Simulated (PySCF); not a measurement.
# MP2/def2-TZVP run of GeSiNH5O (SMILES [NH]1[SiH2][O][GeH2]1)

What is the vertical ionisation energy of GeSiNH5O at MP2/def2-TZVP? 

The results are computed with PySCF 2.14.0.

### Step 1. The system as given

The species is GeSiNH5O (9 atoms), meant as a singlet with charge 0. As SMILES, `[NH]1[SiH2][O][GeH2]1`. The shape is that of a PBE0-D4/def2-TZVP optimisation.

Bond lengths: N1–Si2 1.727 Å, Si2–O3 1.664 Å, N1–Ge4 1.840 Å, O3–Ge4 1.809 Å, N1–H5 1.003 Å, Si2–H6 1.488 Å, Si2–H7 1.488 Å, Ge4–H8 1.538 Å, Ge4–H9 1.538 Å. Some angles: N1–Si2–O3 91.4°, Si2–N1–Ge4 91.0°, Si2–O3–Ge4 94.2°, N1–Ge4–O3 83.4°, N1–Si2–H6 115.6°, N1–Si2–H7 115.6°, O3–Si2–H6 112.8°, O3–Si2–H7 112.8°, Si2–N1–H5 136.3°, Ge4–N1–H5 132.7°.

### Step 2. The energy at MP2/def2-TZVP

calc.py reads:

```python
from pyscf import gto, scf, mp

system = gto.M(
    atom=[
    ('N', (-0.124700, -0.469200, 0.902000)),
    ('Si', (-0.799100, 0.945600, 0.175600)),
    ('O', (0.111300, 0.721700, -1.199300)),
    ('Ge', (0.909700, -0.781600, -0.587900)),
    ('H', (-0.234000, -0.960400, 1.769300)),
    ('H', (-2.262700, 0.897900, -0.086900)),
    ('H', (-0.495900, 2.228500, 0.865000)),
    ('H', (0.554200, -2.018000, -1.431500)),
    ('H', (2.429700, -0.610800, -0.423400)),
],
    spin=0,
    verbose=3,
    basis='def2-tzvp',
    charge=0,
    max_memory=1860,
)

mf = scf.RHF(system)
mf.conv_tol = 1e-10
mf.kernel()
if not mf.converged:
    mf = mf.newton().run(mf.mo_coeff, mf.mo_occ)

pt = mp.MP2(mf, frozen=16).run()
energy = pt.e_tot
print(f'total energy: {energy:.8f} hartree')
```

Command:

```console
$ OMP_NUM_THREADS=1 python calc.py
```

Standard output:

```text
converged SCF energy = -2496.67799584343
E(RMP2) = -2497.47746903328  E_corr = -0.799473189851501
E(SCS-RMP2) = -2497.45894923094  E_corr = -0.780953387508664
total energy: -2497.47746903 hartree
```

It took 21 s on 1 thread of Arm Neoverse V1, shared host; peak memory 1.4 GiB.

### Step 3. The doublet cation at the same level

start.xyz reads:

```xyz
9
GeH5NOSi
N     -0.124700    -0.469200     0.902000
Si    -0.799100     0.945600     0.175600
O      0.111300     0.721700    -1.199300
Ge     0.909700    -0.781600    -0.587900
H     -0.234000    -0.960400     1.769300
H     -2.262700     0.897900    -0.086900
H     -0.495900     2.228500     0.865000
H      0.554200    -2.018000    -1.431500
H      2.429700    -0.610800    -0.423400
```

run.py reads:

```python
from pyscf import gto, scf, mp

mol = gto.M(
    atom='start.xyz',
    basis='def2-tzvp',
    verbose=4,
    max_memory=1860,
    spin=1,
    charge=1,
)

mf = scf.UHF(mol)
mf.conv_tol = 1e-10
mf.kernel()
if not mf.converged:
    mf = mf.newton().run(mf.mo_coeff, mf.mo_occ)

pt = mp.MP2(mf, frozen=16).run()
e_tot = pt.e_tot
print('Final energy', e_tot)
```

Command:

```console
$ OMP_NUM_THREADS=1 python run.py
```

Standard output:

```text
PySCF version 2.14.0

[... 113 lines left out ...]
converged SCF energy = -2496.36949678622  <S^2> = 0.76205952  2S+1 = 2.0120234
[... 1 line left out ...]
******** <class 'pyscf.mp.ump2.UMP2'> ********
nocc = (np.int64(17), np.int64(16)), nmo = (161, 161)
frozen orbitals 16
E(UMP2) = -2497.11427291622  E_corr = -0.744776130005539
E(SCS-UMP2) = -2497.09885291497  E_corr = -0.729356128754539
E_corr(same-spin) = -0.189663723752432
E_corr(oppo-spin) = -0.555112406253107
Final energy -2497.1142729162216
```

Run time: 89 s. Hardware: 1 thread of Arm Neoverse V1, shared host; peak memory 2 GiB.

### Step 4. Results

Level: MP2/def2-TZVP, 16 core orbitals frozen.

| quantity | value |
| --- | --- |
| singlet GeSiNH5O: total energy | -2497.47747 Eh |
| singlet GeSiNH5O: dipole moment (Hartree–Fock density) | 2.63 D |
| singlet GeSiNH5O: HOMO energy (Hartree–Fock orbitals) | -10.71 eV |
| singlet GeSiNH5O: LUMO energy (Hartree–Fock orbitals) | 2.50 eV |
| singlet GeSiNH5O: HOMO–LUMO gap (Hartree–Fock orbitals) | 13.21 eV |
| singlet GeSiNH5O: correlation energy (16 core orbitals frozen) | -799.5 mEh |
| doublet cation: total energy | -2497.11427 Eh |
| doublet cation: HOMO energy (Hartree–Fock orbitals) (highest over α and β) | -17.21 eV |
| doublet cation: LUMO energy (Hartree–Fock orbitals) (lowest over α and β) | -6.36 eV |
| doublet cation: correlation energy (16 core orbitals frozen) | -744.8 mEh |
| doublet cation: ⟨S²⟩ of the reference determinant | 0.762 |
| vertical ionisation energy (to the doublet cation) | 9.883 eV |

What this shows: The vertical ionisation energy comes to 9.88 eV (228 kcal/mol). Mulliken charges (singlet GeSiNH5O) of the mean-field density run from -0.80 on N1 to +0.76 on Si2; they depend strongly on the basis.
